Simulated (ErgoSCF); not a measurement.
# HI (hydrogen iodide): levels of theory compared

Aim: a comparison of 5 runs (HF/STO-3G, HF/3-21G, B3LYP5/3-21G, PBE0/3-21G, BHLYP/jorge-DZP) of HI (hydrogen iodide). 

The results are computed with ErgoSCF 3.8.

3 further runs of the same task are left out: 1 that didn't finish, 2 set aside as unsound or not needed.

**1. Starting point**

HI: 2 atoms, total charge 0, spin state singlet. SMILES: `I`. Geometry: relaxed at PBE0-D4/def2-TZVP.

Bond lengths: I1–H2 1.610 Å.

**2. A single-point energy at HF/STO-3G (run 1)**

The input, ergo.in:

```
set_nthreads(1)
molecule_inline
I     -1.29238370     0.46449468    -0.65422318
H      1.29238370    -0.46449468     0.65422318
EOF
scf.output_mulliken_pop = 1
scf.max_number_of_iterations = 120
tmpdir = "."
scf.use_diagonalization = 1
basis = "STO-3G"
run "HF"
```

The basis set STO-3G is read from a file made from the Basis Set Exchange's data (not shown).

Command:

```console
$ ergo < ergo.in
```

Standard output:

```text
INMA ERGO version 3.8
INMA I (charge=53.0) -1.292384 0.464495 -0.654223
INMA H (charge=1.0) 1.292384 -0.464495 0.654223
INMA  output_mulliken_pop := 1
INMA  max_number_of_iterations := 120
INMA  use_diagonalization := 1
INMA  basis := STO-3G
INMA Basis really set to STO-3G
INMA running HF
INMA Running HF
INSC SCF_general constructor, number of basis functions: 28
INSC Min internuclear distance:      3.04238 a.u.  =      1.60996 Angstrom
INSC Max internuclear distance:      3.04238 a.u.  =      1.60996 Angstrom
INSC Euclidean norm of overlap matrix =          1.77371044722  (acc 1.49e-08)
INSC Euclidean norm of invCholFactor after truncation =          1.75854113340
INSC Beginning of SCF cycle 1
INSC nuclearEnergy, energy_2el, energy = 17.420572, 2480.191584, -7433.996966
INSC Energy   1 =      -7433.99696599517
INSC maxabs FDS-SDF is      708
INDE E_HOMO =         -0.45024824522
INDE E_LUMO =          0.35043347110
INSC Beginning of SCF cycle 2
INSC nuclearEnergy, energy_2el, energy = 17.420572, 2611.101371, -6851.164287
INSC Energy   2 =      -6851.16428672347
INSC maxabs FDS-SDF is    0.216
INSC using DIIS to get combined Fock matrix, number of iters used for DIIS:  2
INDE E_HOMO =         -0.25236396153
INDE E_LUMO =          0.27171434234
INSC Beginning of SCF cycle 3
INSC nuclearEnergy, energy_2el, energy = 17.420572, 2607.270855, -6851.254249
INSC Energy   3 =      -6851.25424922444  ( diff     -0.089962500966067 )
INSC maxabs FDS-SDF is   0.0176
INSC using DIIS to get combined Fock matrix, number of iters used for DIIS:  3
INDE E_HOMO =         -0.29307749089
INDE E_LUMO =          0.33931839564
INSC Beginning of SCF cycle 4
INSC nuclearEnergy, energy_2el, energy = 17.420572, 2606.975340, -6851.254686
INSC Energy   4 =      -6851.25468552316  ( diff     -0.000436298720160 )
INSC maxabs FDS-SDF is 0.000566
INSC using DIIS to get combined Fock matrix, number of iters used for DIIS:  4
INDE E_HOMO =         -0.29272840171
INDE E_LUMO =          0.33702950496
INSC Beginning of SCF cycle 5
INSC nuclearEnergy, energy_2el, energy = 17.420572, 2606.978443, -6851.254687
INSC Energy   5 =      -6851.25468670180  ( diff     -0.000001178637831 )
INSC maxabs FDS-SDF is 6.46e-05
INSC using DIIS to get combined Fock matrix, number of iters used for DIIS:  5
INDE E_HOMO =         -0.29275600449
INDE E_LUMO =          0.33728048959
INSC Beginning of SCF cycle 6
INSC nuclearEnergy, energy_2el, energy = 17.420572, 2606.977315, -6851.254687
INSC Energy   6 =      -6851.25468671462  ( diff     -0.000000012822966 )
INSC maxabs FDS-SDF is 1.95e-06
INSC using DIIS to get combined Fock matrix, number of iters used for DIIS:  6
INDE E_HOMO =         -0.29275494485
INDE E_LUMO =          0.33726659617
INSC Beginning of SCF cycle 7
INSC nuclearEnergy, energy_2el, energy = 17.420572, 2606.977338, -6851.254687
INSC Energy   7 =      -6851.25468671465  ( diff     -0.000000000034561 )
INSC maxabs FDS-SDF is 5.25e-08
RESC CONVERGED after   7 iterations.
RESC FINAL ENERGY:      -6851.25468671465
TISC Main SCF loop took      1.24 usr cpu s       0.03 sys cpu s       1.27 wall s
INSC SCF: dipole_moment_x [atomic units] =       0.44559453
INSC SCF: dipole_moment_y [atomic units] =      -0.16015080
INSC SCF: dipole_moment_z [atomic units] =       0.22556635
INSC Sum of Mulliken charges (electrons):      54.0000000
INSC Mulliken charge of atom 0 =       0.0230533
INSC Mulliken charge of atom 1 =      -0.0230533
INSC Sum of Mulliken atomic charges:       0.0000000
```

Run time: 1.8 s. Hardware: 1 thread of Arm Neoverse V1, shared host; peak memory 0.26 GiB.

**3. The energy at HF/3-21G (run 2)**

The input, input.ego:

```
# HI, HF
set_nthreads(1)
scf.max_number_of_iterations = 120
tmpdir = "."
scf.output_mulliken_pop = 1
scf.use_diagonalization = 1
basis = "3-21G"
molecule_inline
I   -1.29238370   0.46449468  -0.65422318
H    1.29238370  -0.46449468   0.65422318
EOF
run "HF"
```

The basis set 3-21G is read from a file made from the Basis Set Exchange's data (not shown).

Command:

```console
$ ergo input.ego
```

Standard output, shortened:

```text
[...]
INSC SCF_general constructor, number of basis functions: 33
[...]
INSC Energy   1 =      -6520.82385970384
[...]
INDE E_LUMO =          0.11642670703
[...]
INSC Energy   9 =      -6887.87098982833  ( diff      0.000000000005457 )
[...]
RESC CONVERGED after   9 iterations.
RESC FINAL ENERGY:      -6887.87098982833
[...]
INSC SCF: dipole_moment_x [atomic units] =       0.29968777
INSC SCF: dipole_moment_y [atomic units] =      -0.10771056
INSC SCF: dipole_moment_z [atomic units] =       0.15170625
[...]
```

Run time: 2.5 s. Hardware: 1 thread of Arm Neoverse V1, shared host; peak memory 0.26 GiB.

Run 3 isn't shown in full; the table further down has it.

**4. The energy at PBE0/3-21G (run 4)**

The input, input.xyz:

```xyz
2

I     -0.683900     0.245800    -0.346200
H      0.683900    -0.245800     0.346200
```

The input, run.inp:

```
set_nthreads("env")
molecule "input.xyz"
basis = "3-21G"
XC.angint = 41
XC.radint = 1e-11
tmpdir = "."
XC.sparse_mode = 0
scf.use_diagonalization = 1
scf.output_mulliken_pop = 1
scf.max_number_of_iterations = 120
run "PBE0"
```

The basis set 3-21G is read from a file made from the Basis Set Exchange's data (not shown).

Command:

```console
$ ergo run.inp
```

Standard output:

```text
[...]
INDF Weighted mixed functional:
[...]
INSC Energy   1 =      -6520.93347030812
[...]
INDE E_LUMO =         -0.01232870788
[...]
INSC Energy  10 =      -6890.17806349008  ( diff     -0.000000000017280 )
[...]
RESC CONVERGED after  10 iterations.
RESC FINAL ENERGY:      -6890.17806349008
[...]
INSC SCF: dipole_moment_x [atomic units] =       0.33326003
INSC SCF: dipole_moment_y [atomic units] =      -0.11977675
INSC SCF: dipole_moment_z [atomic units] =       0.16870100
[...]
```

Run time: 3.6 s. Hardware: 1 thread of Arm Neoverse V1, shared host; peak memory 0.26 GiB.

**5. A single-point energy at BHLYP/jorge-DZP (run 5)**

The input, geom.xyz:

```xyz
2
HI
I     -0.683900     0.245800    -0.346200
H      0.683900    -0.245800     0.346200
```

The basis set jorge-DZP is read from a file made from the Basis Set Exchange's data (not shown).

Command:

```console
$ ergo -m geom.xyz -e 'set_nthreads(1)' -e 'scf.max_number_of_iterations = 150' -e 'scf.output_mulliken_pop = 1' -e 'tmpdir = "."' -e 'basis = "jorge-DZP"' -e 'charge = 0' -e 'run "BHandHLYP"'
```

Standard output:

```text
[...]
INDF Weighted mixed functional:
[...]
INSC Energy   1 =      -5990.39524422141
[...]
INDE PURIFICATION CONVERGED after 65 iterations
[...]
INDE PURIFICATION CONVERGED after 58 iterations
[...]
INDE PURIFICATION CONVERGED after 55 iterations
[...]
INDE PURIFICATION CONVERGED after 55 iterations
[...]
INDE E(LUMO) - E(HOMO) <=          0.34432824272 =          9.36964885297 eV
[...]
INSC Energy  15 =      -6915.23022924448  ( diff     -0.000000000016371 )
[...]
RESC CONVERGED after  15 iterations.
RESC FINAL ENERGY:      -6915.23022924448
[...]
INSC SCF: dipole_moment_x [atomic units] =       0.32462247
INSC SCF: dipole_moment_y [atomic units] =      -0.11667221
INSC SCF: dipole_moment_z [atomic units] =       0.16432819
[...]
```

Wall time 16 s (1 thread of Arm Neoverse V1, shared host); peak memory 0.26 GiB.

**6. All runs side by side**

```
run            level     task  iteration cap   energy (Eh)  dipole moment (D)  wall time
  1        HF/STO-3G   energy            120  -6851.254687               1.33      1.8 s
  2         HF/3-21G   energy            120  -6887.870990               0.90      2.5 s
  3     B3LYP5/3-21G  excited            100  -6890.385765               0.91      5.4 s
  4       PBE0/3-21G   energy            120  -6890.178063               1.00      3.6 s
  5  BHLYP/jorge-DZP   energy            150  -6915.230229               0.97       16 s
```

**7. Outcome**

| quantity | value |
| --- | --- |
| run 5: total energy | -6915.23023 Eh |
| run 5: dipole moment | 0.97 D |

The dipole moment (its size) runs from 0.90 D (HF/3-21G) to 1.33 D (HF/STO-3G). Totals of different functionals can't be ranked against each other. In run 1 the basis is minimal, so the values are rough. In runs 1, 2, 3, 4, 5 relativity is left out where basis or elements ask for it. All runs together took 29 s, the longest 16 s.
